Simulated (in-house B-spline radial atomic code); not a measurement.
# Pb³¹⁺: excited configurations in jj coupling

Aim: the energies of several excited configurations of Pb³¹⁺ above a reference configuration, each from its own self-consistent run.

Method: Dirac-Hartree-Fock, average of configuration, Fermi nucleus, basis-set limit. Code: in-house B-spline radial atomic code version 1.

## (1) The system

- element: lead (Z = 82)
- charge: +31
- electrons: 51
- configuration: 1s2 2s2 2p6 3s2 3p6 3d10 4s2 4p6 4d10 4f-5
- Hamiltonian: Dirac-Coulomb
- nucleus: Fermi, rms radius 5.501 fm

In configurations, a minus sign after the shell means j = l − 1/2 and a plus sign j = l + 1/2; the count of electrons follows.

Input settings:

```ini
Z = 82
electrons = 51.0
configuration = 1s2 2s2 2p6 3s2 3p6 3d10 4s2 4p6 4d10 4f-5
hamiltonian = dirac
method = hf
spin_polarised = False
nucleus = fermi
rms_radius = 5.5012
mass_number = 208
atomic_mass = 207.976652005
speed_of_light = 137.035999084
```

From the earlier run of the reference: total energy -20430.858409 hartree. Levels, eight at most:

```csv
orbital,occupation,energy (eV),<r> (bohr)
3d3/2,4,-3730.40,0.1565
3d5/2,6,-3615.58,0.1608
4s1/2,2,-1930.34,0.3696
4p1/2,2,-1803.72,0.3682
4p3/2,4,-1658.61,0.3954
4d3/2,4,-1454.42,0.3897
4d5/2,6,-1412.03,0.3992
4f5/2,5,-1165.33,0.3767
```

## (2) 1s2 2s2 2p6 3s2 3p6 3d10 4s2 4p6 4d10 4f-1 4f+3 5s1

The settings differ from step 1 so:

```diff
@@ -2,3 +2,3 @@
 electrons = 51.0
-configuration = 1s2 2s2 2p6 3s2 3p6 3d10 4s2 4p6 4d10 4f-5
+configuration = 1s2 2s2 2p6 3s2 3p6 3d10 4s2 4p6 4d10 4f-1 4f+3 5s1
 hamiltonian = dirac
```

From the run's result record (rounded, not every field):

```text
{
  "status": "converged",
  "scf [iteration, energy, orbital gradient]": [
    [1, -20331.8789947, 4.62],
    [2, -20416.1521243, 1.28],
    [3, -20422.0397377, 0.476],
    [4, -20422.8447061, 0.177],
    [5, -20422.9584618, 0.044],
    [6, -20422.9680606, 0.00157],
    [7, -20422.968068, 1.47e-05],
    [8, -20422.968068, 2.8e-07]
  ],
  "energy [hartree]": {"total": -20422.968068, "kinetic": 23819.8060728, "nuclear": -49549.5401084, "coulomb": 5639.77315977, "exact_exchange": -333.007192161},
  "breit [hartree]": {"gaunt": 27.5123, "retardation": -2.908263, "frequency_dependence": -0.5636884},
  "qed [hartree]": {"self_energy": 20.9892, "uehling": -4.454829, "wichmann_kroll": 0.2050391},
  "recoil [hartree]": 0.03276119,
  "total_with_corrections [hartree]": -20382.15555,
  "orbitals [hartree, bohr; first row names the columns]": [
    ["name", "occ", "eps", "<r>"],
    ["1s1/2", 2.0, -3296.9956, 0.016054],
    ["2s1/2", 2.0, -629.15499, 0.066891],
    ["2p1/2", 2.0, -604.70569, 0.054961],
    ["2p3/2", 4.0, -524.15941, 0.063842],
    ["3s1/2", 2.0, -184.80033, 0.1731],
    ["3p1/2", 2.0, -173.83024, 0.16378],
    ["3p3/2", 4.0, -155.5342, 0.1796],
    ["3d3/2", 4.0, -137.78981, 0.15606],
    ["3d5/2", 6.0, -134.0212, 0.16094],
    ["4s1/2", 2.0, -71.650834, 0.36817],
    ["4p1/2", 2.0, -66.732985, 0.36703],
    ["4p3/2", 4.0, -61.676071, 0.39365],
    ["4d3/2", 4.0, -53.636912, 0.38853],
    ["4d5/2", 6.0, -52.752571, 0.39635],
    ["4f5/2", 1.0, -43.368227, 0.37372],
    ["4f7/2", 3.0, -43.16004, 0.3771],
    ["5s1/2", 1.0, -35.784111, 0.68349]
  ],
  "sum_r [bohr^k]": {"-1": 604.3219, "1": 12.67901, "2": 4.865525},
  "energy_minus_base [hartree]": 7.89034118,
  "energy_minus_base_with_corrections [hartree]": 7.8998579
}
```

Run time: 0.84 s. Hardware: 1 thread, shared host.

energy_minus_base is the energy less that of the reference run.

## (3) Configuration 1s2 2s2 2p6 3s2 3p6 3d10 4s2 4p6 4d10 4f-4 7s1

The settings differ from step 2 so:

```diff
@@ -2,3 +2,3 @@
 electrons = 51.0
-configuration = 1s2 2s2 2p6 3s2 3p6 3d10 4s2 4p6 4d10 4f-1 4f+3 5s1
+configuration = 1s2 2s2 2p6 3s2 3p6 3d10 4s2 4p6 4d10 4f-4 7s1
 hamiltonian = dirac
```

From the record:

```text
{
  "status": "converged",
  "scf [iteration, energy, orbital gradient]": [
    [1, -20310.7932863, 4.13],
    [2, -20397.0915283, 1.08],
    [3, -20402.4056698, 0.414],
    [4, -20403.1515567, 0.159],
    [5, -20403.2629271, 0.0396],
    [6, -20403.2711457, 0.0013],
    [7, -20403.2711512, 1.57e-05],
    [8, -20403.2711512, 6.99e-07]
  ],
  "energy [hartree]": {"total": -20403.2711512, "kinetic": 23797.223302, "nuclear": -49468.9958051, "coulomb": 5603.04245831, "exact_exchange": -334.541106334},
  "breit [hartree]": {"gaunt": 27.52507, "retardation": -2.905542, "frequency_dependence": -0.5637936},
  "qed [hartree]": {"self_energy": 20.96588, "uehling": -4.450543, "wichmann_kroll": 0.2048499},
  "recoil [hartree]": 0.03273112,
  "total_with_corrections [hartree]": -20362.4624955,
  "orbitals [hartree, bohr; first row names the columns]": [
    ["name", "occ", "eps", "<r>"],
    ["1s1/2", 2.0, -3297.88, 0.016054],
    ["2s1/2", 2.0, -629.96726, 0.066891],
    ["2p1/2", 2.0, -605.54345, 0.05496],
    ["2p3/2", 4.0, -524.98114, 0.063838],
    ["3s1/2", 2.0, -185.56144, 0.17311],
    ["3p1/2", 2.0, -174.73503, 0.16387],
    ["3p3/2", 4.0, -156.23376, 0.17951],
    ["3d3/2", 4.0, -138.80072, 0.15631],
    ["3d5/2", 6.0, -134.64449, 0.16073],
    ["4s1/2", 2.0, -72.344286, 0.36801],
    ["4p1/2", 2.0, -67.643189, 0.36654],
    ["4p3/2", 4.0, -62.301338, 0.39327],
    ["4d3/2", 4.0, -54.705397, 0.38718],
    ["4d5/2", 6.0, -53.240313, 0.39622],
    ["4f5/2", 4.0, -44.220991, 0.37253],
    ["7s1/2", 1.0, -15.138297, 1.5941]
  ],
  "sum_r [bohr^k]": {"-1": 603.3396, "1": 13.56525, "2": 7.150771},
  "energy_minus_base [hartree]": 27.587258,
  "energy_minus_base_with_corrections [hartree]": 27.5929123
}
```

Run time: 0.76 s. Hardware: 1 thread, shared host.

## (4) 1s2 2s2 2p6 3s2 3p6 3d10 4s2 4p6 4d-4 4d+5 4f-2 4f+3 8f-1

The settings differ from step 3 so:

```diff
@@ -2,3 +2,3 @@
 electrons = 51.0
-configuration = 1s2 2s2 2p6 3s2 3p6 3d10 4s2 4p6 4d10 4f-4 7s1
+configuration = 1s2 2s2 2p6 3s2 3p6 3d10 4s2 4p6 4d-4 4d+5 4f-2 4f+3 8f-1
 hamiltonian = dirac
```

From the record:

```text
{
  "status": "converged",
  "scf [iteration, energy, orbital gradient]": [
    [1, -20290.8813671, 4.09],
    [2, -20379.6136675, 1.18],
    [3, -20385.7095065, 0.423],
    [4, -20386.5464279, 0.156],
    [5, -20386.6656075, 0.0451],
    [6, -20386.6755053, 0.00161],
    [7, -20386.6755156, 2.65e-05],
    [8, -20386.6755156, 7.48e-07]
  ],
  "energy [hartree]": {"total": -20386.6755156, "kinetic": 23777.4927541, "nuclear": -49419.8567209, "coulomb": 5585.77251152, "exact_exchange": -330.08406036},
  "breit [hartree]": {"gaunt": 27.45556, "retardation": -2.899367, "frequency_dependence": -0.5637671},
  "qed [hartree]": {"self_energy": 20.95944, "uehling": -4.449189, "wichmann_kroll": 0.2047905},
  "recoil [hartree]": 0.03269314,
  "total_with_corrections [hartree]": -20345.9353565,
  "orbitals [hartree, bohr; first row names the columns]": [
    ["name", "occ", "eps", "<r>"],
    ["1s1/2", 2.0, -3298.4493, 0.016054],
    ["2s1/2", 2.0, -630.42145, 0.066881],
    ["2p1/2", 2.0, -606.04738, 0.054951],
    ["2p3/2", 4.0, -525.43349, 0.063825],
    ["3s1/2", 2.0, -185.7695, 0.17306],
    ["3p1/2", 2.0, -174.87035, 0.16374],
    ["3p3/2", 4.0, -156.50369, 0.17949],
    ["3d3/2", 4.0, -138.89233, 0.15602],
    ["3d5/2", 6.0, -134.9922, 0.16104],
    ["4s1/2", 2.0, -72.485654, 0.36813],
    ["4p1/2", 2.0, -67.693379, 0.36676],
    ["4p3/2", 4.0, -62.469873, 0.39334],
    ["4d3/2", 4.0, -54.663897, 0.38779],
    ["4d5/2", 5.0, -53.650476, 0.39561],
    ["4f5/2", 2.0, -44.305868, 0.37304],
    ["4f7/2", 3.0, -43.976833, 0.37654],
    ["8f5/2", 1.0, -8.9121121, 2.5082]
  ],
  "sum_r [bohr^k]": {"-1": 602.7403, "1": 14.46925, "2": 11.40183},
  "energy_minus_base [hartree]": 44.1828936,
  "energy_minus_base_with_corrections [hartree]": 44.1200513
}
```

It took 0.95 s on 1 thread, shared host.

## (5) 1s2 2s2 2p6 3s2 3p6 3d10 4s2 4p6 4d-3 4d+6 4f-3 4f+2 6d+1

The settings differ from step 4 so:

```diff
@@ -2,3 +2,3 @@
 electrons = 51.0
-configuration = 1s2 2s2 2p6 3s2 3p6 3d10 4s2 4p6 4d-4 4d+5 4f-2 4f+3 8f-1
+configuration = 1s2 2s2 2p6 3s2 3p6 3d10 4s2 4p6 4d-3 4d+6 4f-3 4f+2 6d+1
 hamiltonian = dirac
```

From the record:

```text
{
  "status": "converged",
  "scf [iteration, energy, orbital gradient]": [
    [1, -20299.9926484, 4.08],
    [2, -20387.6960093, 1.19],
    [3, -20394.3680253, 0.429],
    [4, -20395.2623336, 0.157],
    [5, -20395.3834983, 0.0454],
    [6, -20395.3947804, 0.00171],
    [7, -20395.394793, 2.79e-05],
    [8, -20395.394793, 5.86e-07]
  ],
  "energy [hartree]": {"total": -20395.394793, "kinetic": 23784.6182605, "nuclear": -49457.8718479, "coulomb": 5608.21371087, "exact_exchange": -330.354916585},
  "breit [hartree]": {"gaunt": 27.45385, "retardation": -2.900572, "frequency_dependence": -0.5644293},
  "qed [hartree]": {"self_energy": 20.96109, "uehling": -4.449144, "wichmann_kroll": 0.2047883},
  "recoil [hartree]": 0.03270511,
  "total_with_corrections [hartree]": -20354.656504,
  "orbitals [hartree, bohr; first row names the columns]": [
    ["name", "occ", "eps", "<r>"],
    ["1s1/2", 2.0, -3297.9838, 0.016054],
    ["2s1/2", 2.0, -629.95076, 0.066881],
    ["2p1/2", 2.0, -605.52418, 0.054948],
    ["2p3/2", 4.0, -524.99499, 0.063826],
    ["3s1/2", 2.0, -185.31852, 0.17307],
    ["3p1/2", 2.0, -174.44032, 0.16377],
    ["3p3/2", 4.0, -156.0395, 0.17951],
    ["3d3/2", 4.0, -138.43826, 0.15637],
    ["3d5/2", 6.0, -134.53355, 0.16077],
    ["4s1/2", 2.0, -72.062899, 0.36822],
    ["4p1/2", 2.0, -67.144723, 0.36687],
    ["4p3/2", 4.0, -62.111565, 0.39342],
    ["4d3/2", 3.0, -54.333656, 0.38754],
    ["4d5/2", 6.0, -53.175187, 0.39609],
    ["4f5/2", 3.0, -43.812445, 0.37316],
    ["4f7/2", 2.0, -43.607776, 0.37696],
    ["6d5/2", 1.0, -18.442114, 1.2226]
  ],
  "sum_r [bohr^k]": {"-1": 603.2039, "1": 13.1918, "2": 5.998638},
  "energy_minus_base [hartree]": 35.4636162,
  "energy_minus_base_with_corrections [hartree]": 35.3989039
}
```

Wall time 0.86 s (1 thread, shared host).

## (6) Run with 1s2 2s2 2p6 3s2 3p6 3d10 4s2 4p6 4d10 4f-4 5p-1

The settings differ from step 5 so:

```diff
@@ -2,3 +2,3 @@
 electrons = 51.0
-configuration = 1s2 2s2 2p6 3s2 3p6 3d10 4s2 4p6 4d-3 4d+6 4f-3 4f+2 6d+1
+configuration = 1s2 2s2 2p6 3s2 3p6 3d10 4s2 4p6 4d10 4f-4 5p-1
 hamiltonian = dirac
```

From the record:

```text
{
  "status": "converged",
  "scf [iteration, energy, orbital gradient]": [
    [1, -20330.4619538, 4.58],
    [2, -20415.3560437, 1.25],
    [3, -20420.9990624, 0.47],
    [4, -20421.774959, 0.177],
    [5, -20421.8872056, 0.0433],
    [6, -20421.8960843, 0.0015],
    [7, -20421.8960906, 1.66e-05],
    [8, -20421.8960906, 5.76e-07]
  ],
  "energy [hartree]": {"total": -20421.8960906, "kinetic": 23819.5175996, "nuclear": -49549.7592302, "coulomb": 5643.33902527, "exact_exchange": -334.993485209},
  "breit [hartree]": {"gaunt": 27.56469, "retardation": -2.910445, "frequency_dependence": -0.5631359},
  "qed [hartree]": {"self_energy": 20.96025, "uehling": -4.449499, "wichmann_kroll": 0.2048113},
  "recoil [hartree]": 0.03270966,
  "total_with_corrections [hartree]": -20381.0567072,
  "orbitals [hartree, bohr; first row names the columns]": [
    ["name", "occ", "eps", "<r>"],
    ["1s1/2", 2.0, -3296.8995, 0.016054],
    ["2s1/2", 2.0, -629.07054, 0.066895],
    ["2p1/2", 2.0, -604.65681, 0.054961],
    ["2p3/2", 4.0, -524.08135, 0.063842],
    ["3s1/2", 2.0, -184.73483, 0.17314],
    ["3p1/2", 2.0, -173.9298, 0.16388],
    ["3p3/2", 4.0, -155.41068, 0.17956],
    ["3d3/2", 4.0, -137.97235, 0.15635],
    ["3d5/2", 6.0, -133.81321, 0.16077],
    ["4s1/2", 2.0, -71.610342, 0.36838],
    ["4p1/2", 2.0, -66.949911, 0.36677],
    ["4p3/2", 4.0, -61.577184, 0.39382],
    ["4d3/2", 4.0, -53.991343, 0.38797],
    ["4d5/2", 6.0, -52.515965, 0.39695],
    ["4f5/2", 4.0, -43.491978, 0.3736],
    ["5p1/2", 1.0, -33.77241, 0.69619]
  ],
  "sum_r [bohr^k]": {"-1": 604.3245, "1": 12.68317, "2": 4.879779},
  "energy_minus_base [hartree]": 8.9623186,
  "energy_minus_base_with_corrections [hartree]": 8.99870065
}
```

Run time: 0.66 s. Hardware: 1 thread, shared host.

## (7) 1s2 2s2 2p6 3s2 3p6 3d10 4s2 4p6 4d10 4f-4 4f+1

The settings differ from step 6 so:

```diff
@@ -2,3 +2,3 @@
 electrons = 51.0
-configuration = 1s2 2s2 2p6 3s2 3p6 3d10 4s2 4p6 4d10 4f-4 5p-1
+configuration = 1s2 2s2 2p6 3s2 3p6 3d10 4s2 4p6 4d10 4f-4 4f+1
 hamiltonian = dirac
```

From the record:

```text
{
  "status": "converged",
  "scf [iteration, energy, orbital gradient]": [
    [1, -20336.5098515, 4.03],
    [2, -20422.9479502, 1.12],
    [3, -20429.443039, 0.406],
    [4, -20430.3120034, 0.15],
    [5, -20430.4311371, 0.0423],
    [6, -20430.4418175, 0.00148],
    [7, -20430.4418262, 2.23e-05],
    [8, -20430.4418262, 8.54e-07],
    [9, -20430.4418262, 5.93e-08]
  ],
  "energy [hartree]": {"total": -20430.4418262, "kinetic": 23821.3432008, "nuclear": -49597.6925199, "coulomb": 5681.96653901, "exact_exchange": -336.059046081},
  "breit [hartree]": {"gaunt": 27.51325, "retardation": -2.905682, "frequency_dependence": -0.5635702},
  "qed [hartree]": {"self_energy": 20.95554, "uehling": -4.448528, "wichmann_kroll": 0.20476},
  "recoil [hartree]": 0.03270157,
  "total_with_corrections [hartree]": -20389.6533475,
  "orbitals [hartree, bohr; first row names the columns]": [
    ["name", "occ", "eps", "<r>"],
    ["1s1/2", 2.0, -3296.2578, 0.016054],
    ["2s1/2", 2.0, -628.26155, 0.066887],
    ["2p1/2", 2.0, -603.85733, 0.054956],
    ["2p3/2", 4.0, -523.28308, 0.063833],
    ["3s1/2", 2.0, -183.82046, 0.17317],
    ["3p1/2", 2.0, -172.97993, 0.16392],
    ["3p3/2", 4.0, -154.52281, 0.17962],
    ["3d3/2", 4.0, -137.03959, 0.15637],
    ["3d5/2", 6.0, -132.94538, 0.16086],
    ["4s1/2", 2.0, -70.949001, 0.36954],
    ["4p1/2", 2.0, -66.232498, 0.36826],
    ["4p3/2", 4.0, -60.990021, 0.39533],
    ["4d3/2", 4.0, -53.341758, 0.38994],
    ["4d5/2", 6.0, -51.975883, 0.39895],
    ["4f5/2", 4.0, -42.793683, 0.37678],
    ["4f7/2", 1.0, -42.405917, 0.38081]
  ],
  "sum_r [bohr^k]": {"-1": 604.9091, "1": 12.41275, "2": 4.544335},
  "energy_minus_base [hartree]": 0.416583021,
  "energy_minus_base_with_corrections [hartree]": 0.402060357
}
```

Wall time 0.75 s (1 thread, shared host).

## (8) 1s2 2s2 2p6 3s2 3p6 3d10 4s2 4p6 4d10 4f+5

The settings differ from step 7 so:

```diff
@@ -2,3 +2,3 @@
 electrons = 51.0
-configuration = 1s2 2s2 2p6 3s2 3p6 3d10 4s2 4p6 4d10 4f-4 4f+1
+configuration = 1s2 2s2 2p6 3s2 3p6 3d10 4s2 4p6 4d10 4f+5
 hamiltonian = dirac
```

From the record:

```text
{
  "status": "converged",
  "scf [iteration, energy, orbital gradient]": [
    [1, -20335.855077, 4.04],
    [2, -20422.1574027, 1.13],
    [3, -20428.5018929, 0.411],
    [4, -20429.3544176, 0.152],
    [5, -20429.4726468, 0.0419],
    [6, -20429.4829456, 0.00151],
    [7, -20429.4829539, 2.67e-05],
    [8, -20429.4829539, 7.93e-07]
  ],
  "energy [hartree]": {"total": -20429.4829539, "kinetic": 23818.494321, "nuclear": -49590.9660713, "coulomb": 5679.614076, "exact_exchange": -336.625279549},
  "breit [hartree]": {"gaunt": 27.4775, "retardation": -2.905759, "frequency_dependence": -0.5639891},
  "qed [hartree]": {"self_energy": 20.95943, "uehling": -4.448585, "wichmann_kroll": 0.2047627},
  "recoil [hartree]": 0.0327054,
  "total_with_corrections [hartree]": -20388.7268844,
  "orbitals [hartree, bohr; first row names the columns]": [
    ["name", "occ", "eps", "<r>"],
    ["1s1/2", 2.0, -3296.3419, 0.016054],
    ["2s1/2", 2.0, -628.35103, 0.066887],
    ["2p1/2", 2.0, -603.9405, 0.054954],
    ["2p3/2", 4.0, -523.37685, 0.063835],
    ["3s1/2", 2.0, -183.89492, 0.17315],
    ["3p1/2", 2.0, -172.89092, 0.16377],
    ["3p3/2", 4.0, -154.6925, 0.17968],
    ["3d3/2", 4.0, -136.82102, 0.15598],
    ["3d5/2", 6.0, -133.2293, 0.1611],
    ["4s1/2", 2.0, -70.979349, 0.36945],
    ["4p1/2", 2.0, -66.010463, 0.36839],
    ["4p3/2", 4.0, -61.12973, 0.39502],
    ["4d3/2", 4.0, -52.903222, 0.39077],
    ["4d5/2", 6.0, -52.304637, 0.39808],
    ["4f7/2", 5.0, -42.555801, 0.38015]
  ],
  "sum_r [bohr^k]": {"-1": 604.827, "1": 12.42226, "2": 4.551919},
  "energy_minus_base [hartree]": 1.37545532,
  "energy_minus_base_with_corrections [hartree]": 1.3285234
}
```

It took 0.62 s on 1 thread, shared host.

## (9) All configurations in order

| net move | configuration | energy above the reference (eV) | with Breit, QED, recoil (eV) | largest <r> (bohr) |
| --- | --- | --- | --- | --- |
| 4f5/2 → 4f7/2 | 1s2 2s2 2p6 3s2 3p6 3d10 4s2 4p6 4d10 4f-4 4f+1 | 11.336 | 10.941 | 0.399 |
| 5×4f5/2 → 5×4f7/2 | 1s2 2s2 2p6 3s2 3p6 3d10 4s2 4p6 4d10 4f+5 | 37.428 | 36.151 | 0.398 |
| 4×4f5/2 → 3×4f7/2, 5s | 1s2 2s2 2p6 3s2 3p6 3d10 4s2 4p6 4d10 4f-1 4f+3 5s1 | 214.71 | 214.97 | 0.683 |
| 4f5/2 → 5p1/2 | 1s2 2s2 2p6 3s2 3p6 3d10 4s2 4p6 4d10 4f-4 5p-1 | 243.88 | 244.87 | 0.696 |
| 4f5/2 → 7s | 1s2 2s2 2p6 3s2 3p6 3d10 4s2 4p6 4d10 4f-4 7s1 | 750.69 | 750.84 | 1.59 |
| 4d3/2, 2×4f5/2 → 2×4f7/2, 6d5/2 | 1s2 2s2 2p6 3s2 3p6 3d10 4s2 4p6 4d-3 4d+6 4f-3 4f+2 6d+1 | 965.01 | 963.25 | 1.22 |
| 4d5/2, 3×4f5/2 → 3×4f7/2, 8f5/2 | 1s2 2s2 2p6 3s2 3p6 3d10 4s2 4p6 4d-4 4d+5 4f-2 4f+3 8f-1 | 1202.28 | 1200.57 | 2.51 |

What this shows: The lowest of them is 4f5/2 → 4f7/2 at 11.336 eV and the highest 4d5/2, 3×4f5/2 → 3×4f7/2, 8f5/2 at 1202.28 eV. 1 of them lies more than 2 % above the ionisation threshold that Koopmans' theorem gives (1165.33 eV), where such states can decay by emitting an electron. Two partly filled shells share a symmetry and can mix in the average, which may lower the energy, for: 4d5/2, 3×4f5/2 → 3×4f7/2, 8f5/2. These are averages over configurations, without correlation, not spectroscopic levels.
